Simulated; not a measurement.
# 6 H2O + 1 SO2 in a periodic box: molecular dynamics, part 3 of 3

The plan is to see how the packed molecules move, order and perhaps react. The start is relaxed first. Runs: 300 steps of 0.5 fs under a Langevin thermostat at 700 K; 400 steps of 0.75 fs under a Nosé-Hoover thermostat at 700 K. The molecules were packed at random to 1.407 g/cm³.

DFT PBE+D3(BJ), plane waves, PAW, scalar-relativistic, no spin polarisation. Earlier steps stand in the parts before.

### 11 Snapshots as a file

Positions (Å) and forces (eV/Å):

```xyz
21
Lattice="5.879 0.000 0.000 0.000 5.879 0.000 0.000 0.000 5.879" Properties=species:S:1:pos:R:3:forces:R:3 pbc="T T T" time_fs=60.0 T=714 dE=-0.0281
O     5.222    3.693    5.307   -0.368   -0.541   -1.602
H     5.588    3.688    6.188    0.857    0.277    1.139
H     5.798    3.092    4.771   -0.176    0.427    0.476
O     0.797    0.984    0.511   -1.612    0.558    2.159
H     0.490    0.609   -0.311   -0.367   -0.402   -0.650
H    -0.031    1.096    1.101    1.468   -0.309   -1.312
O     1.347    3.653    1.495   -0.612   -0.129    0.284
H     1.666    2.872    1.001    0.386   -0.060    0.052
H     2.152    4.163    1.686    0.159    0.179   -0.160
O     3.135    2.076   -0.069   -0.171   -0.455    0.706
H     4.055    2.410   -0.266   -1.279    0.472   -0.449
H     2.416    2.276   -0.731    1.142    0.202   -0.096
O     3.202   -0.245    4.764   -0.045   -1.268   -0.119
H     3.069    0.393    5.572    0.822   -0.260   -0.966
H     3.797   -1.047    4.910   -0.822    0.837    0.957
O     1.267    2.141    3.778    0.609   -1.587    1.609
H     0.989    2.752    3.125   -0.495    1.838   -1.968
H     1.928    1.632    3.280    0.138   -0.208    0.059
S     4.515    5.786    2.987    0.370    1.338   -0.297
O     3.909    4.983    1.942   -0.397   -1.068   -0.278
O     4.344    7.212    2.703    0.391    0.159    0.456
21
Lattice="5.879 0.000 0.000 0.000 5.879 0.000 0.000 0.000 5.879" Properties=species:S:1:pos:R:3:forces:R:3 pbc="T T T" time_fs=120.0 T=624 dE=0.3131
O     5.397    3.563    5.363    0.867   -0.085    1.357
H     5.802    3.161    6.199   -0.898    0.800   -0.473
H     6.213    3.449    4.829   -0.194   -0.103   -0.931
O     0.351    0.673    0.673    2.248   -0.146   -0.124
H     1.286    0.817    1.025   -1.357    0.254    0.138
H     0.678    0.241   -0.148   -0.712   -0.301    0.005
O     1.439    3.424    1.595   -0.212    1.546    2.008
H     2.131    3.391    0.897    0.198   -0.684   -0.480
H     1.793    4.100    2.256   -0.578   -0.878   -1.247
O     2.949    2.518   -0.163    1.215    0.252   -0.840
H     3.754    3.093   -0.248    0.035   -0.688    0.368
H     2.861    2.267   -1.119   -0.830    0.037    0.636
O     3.424   -0.096    4.906   -0.168   -0.855   -0.501
H     3.462    0.379    5.737    0.042    0.890    0.511
H     4.049   -0.823    5.067    0.150   -0.442    0.204
O     1.215    2.180    3.814    1.252    1.048   -2.234
H     1.199    2.439    2.767   -0.145   -0.565    2.022
H     0.464    1.671    4.077   -1.125   -0.562   -0.139
S     4.635    5.797    2.741    0.101   -1.188   -0.316
O     3.686    5.001    1.978    0.066   -0.436   -0.075
O     4.409    7.196    2.694    0.045    2.106    0.113
21
Lattice="5.879 0.000 0.000 0.000 5.879 0.000 0.000 0.000 5.879" Properties=species:S:1:pos:R:3:forces:R:3 pbc="T T T" time_fs=180.0 T=767 dE=0.3449
O     5.393    3.828    5.438   -0.828   -0.451   -1.447
H     5.986    3.897    6.181    0.719    0.359    0.830
H     5.830    3.247    4.769   -0.058   -0.095    0.490
O     0.480    0.166    0.583    0.847    2.003   -2.113
H     0.200    0.806   -0.147   -0.584   -0.595    1.411
H     1.427    0.210    0.287   -0.209   -0.649    1.134
O     1.394    3.750    1.807    0.186    0.740    2.390
H     2.037    3.466    1.173    0.557   -1.262   -1.959
H     2.095    4.108    2.426   -1.275    0.092   -0.229
O     2.938    2.581   -0.138   -0.699   -0.346   -1.116
H     3.530    3.288    0.134    1.059    0.075    0.054
H     2.764    2.808   -1.100   -0.140   -0.469    1.245
O     3.344   -0.484    4.762   -1.676    0.238   -1.359
H     3.310    0.381    5.170    0.366    0.701    0.426
H     4.151   -0.937    5.003    1.367   -0.633    0.939
O     1.002    2.043    3.922   -0.245   -1.451   -0.060
H     0.738    2.387    3.025    0.430   -0.437    0.224
H     0.856    1.035    3.941    0.305    1.996   -0.533
S     4.719    5.877    2.668    0.274   -1.065    0.166
O     3.788    5.126    1.869   -0.194   -0.929   -0.675
O     4.412    7.258    2.794   -0.203    2.176    0.182
21
Lattice="5.879 0.000 0.000 0.000 5.879 0.000 0.000 0.000 5.879" Properties=species:S:1:pos:R:3:forces:R:3 pbc="T T T" time_fs=240.0 T=950 dE=0.4647
O     5.058    3.774    5.208   -1.735   -1.050   -1.192
H     5.614    4.141    5.898    1.132    0.151   -0.321
H     5.384    3.457    4.321    0.370    1.176    1.677
O     0.753    0.575    0.616    0.444   -3.054    1.357
H     1.605    0.918    0.357    0.821    1.159   -0.501
H     1.157   -0.320    0.925   -1.421    1.315   -0.150
O     1.426    3.877    2.034   -2.552   -2.554    0.202
H     0.970    3.257    2.729    0.883    0.705   -1.945
H     1.954    4.302    2.666    2.024    1.753    1.623
O     3.029    2.006    0.198    1.626    0.933    0.424
H     3.964    2.364   -0.009   -1.498   -0.450    0.057
H     2.966    2.234    1.158   -0.155   -0.030   -0.578
O     2.975   -0.649    4.285   -1.267    0.845   -1.083
H     2.592    0.252    4.495    0.484   -1.091    0.379
H     3.504   -1.083    4.982    0.304    0.395    0.387
O     1.125    1.821    4.195    0.173    0.524   -1.206
H     0.182    1.975    4.034   -0.064   -0.697    0.238
H     1.419    2.437    4.886    0.192   -0.040    0.309
S     4.612    5.969    2.645    1.882    0.943    2.104
O     4.223    5.297    1.460   -1.247   -0.855   -1.867
O     4.478    7.431    2.736   -0.395   -0.076    0.088
21
Lattice="5.879 0.000 0.000 0.000 5.879 0.000 0.000 0.000 5.879" Properties=species:S:1:pos:R:3:forces:R:3 pbc="T T T" time_fs=300.0 T=785 dE=1.0392
O     4.685    3.887    4.989   -0.465   -1.170   -1.088
H     5.218    3.690    5.760    0.495    0.778    0.503
H     4.412    4.805    4.910    0.210    0.405    0.663
O     1.032    0.246    1.129   -0.746   -1.911    1.027
H     1.808    0.784    1.192    1.228    1.457   -0.369
H     1.195   -0.501    1.857   -0.442    0.559   -2.185
O     1.214    3.710    2.095    2.240    1.010   -0.170
H     0.697    3.425    2.839   -0.788   -0.704    1.093
H     2.117    3.830    2.571   -1.616   -0.346   -0.872
O     3.197    1.915    0.456   -0.848   -0.026   -1.107
H     3.443    2.751    0.012    0.366    0.249   -0.018
H     3.726    1.839    1.250    0.207    0.447    0.544
O     2.422   -0.700    3.978    3.051   -2.067    1.775
H     1.680   -0.254    3.708   -3.114    2.137   -1.282
H     2.242   -0.686    4.934    0.311   -0.195    0.283
O     1.482    1.834    3.937    0.424    0.274    1.767
H     1.981    1.960    4.829   -0.843   -0.613   -1.935
H     2.147    1.539    3.286    0.172    0.483    0.592
S     4.932    6.204    2.445    0.980   -2.040    1.163
O     4.107    5.412    1.565   -0.271   -0.687   -0.625
O     4.327    7.404    2.938   -0.552    1.960    0.240
```

Reading of run 2. Against a set 700 K the second half averages 782 K with a spread of 136 K (in equilibrium 21 atoms would scatter by about 128 K, over a far longer run). The conserved energy strays from its start by at most 1.38 meV/atom, 1.6 % of the mean kinetic energy, which is good for a step of 0.75 fs. Over the second half H atoms stand 1.4 Å (root mean square) from where they began, and the farthest move is 2.7 Å.

### 12 Results

This closing draws on all 3 parts.

| quantity | value |
| --- | --- |
| relaxation of the start | 12 moves, 4.225 eV lower |
| run 1: length | 300 steps of 0.5 fs |
| run 1: temperature, first and last step | 667 and 780 K |
| run 1: temperature, second half | mean 655 K, from 473 to 803 K |
| run 1: potential energy, second half | +66 meV/atom from this run's first step |
| run 1: mean square displacement, second half | H 0.938, O 0.219, S 0.102 Å² |
| run 2: length | 400 steps of 0.75 fs |
| run 2: temperature, first and last step | 700 and 785 K |
| run 2: temperature, second half | mean 782 K, from 468 to 1170 K |
| run 2: potential energy, second half | +33 meV/atom from this run's first step |
| run 2: largest change of the conserved energy | 1.38 meV/atom |
| run 2: mean square displacement, second half | H 2.0, O 0.350, S 0.135 Å² |

In words: Mean temperatures of the second halves: 655 K, 782 K. In the last run: over the second half H atoms stand 1.4 Å (root mean square) from where they began, and the farthest move is 2.7 Å. A run of 300 fs with 21 atoms shows the motion but fixes no equilibrium value. The nuclei move classically, without zero-point motion, which matters most for hydrogen. The settings are cheap ones for dynamics (low accuracy level or one k-point).

Wall times with 21 atoms in the input: PBE-D3(BJ) relaxation, 21 s; PBE-D3(BJ) dynamics run (2 runs), 6 to 7.7 min each. They ran on one thread of Intel Xeon Platinum 8259CL (Skylake/Cascade Lake). Launch command: `dft run input.yaml --threads 1 --pin off --max-ram 3072MiB --backend cpu --events-out ev --progress --plain --runs-dir out`. Each time covers all that its run computed. The hosts were shared with other jobs. The program was a development build.
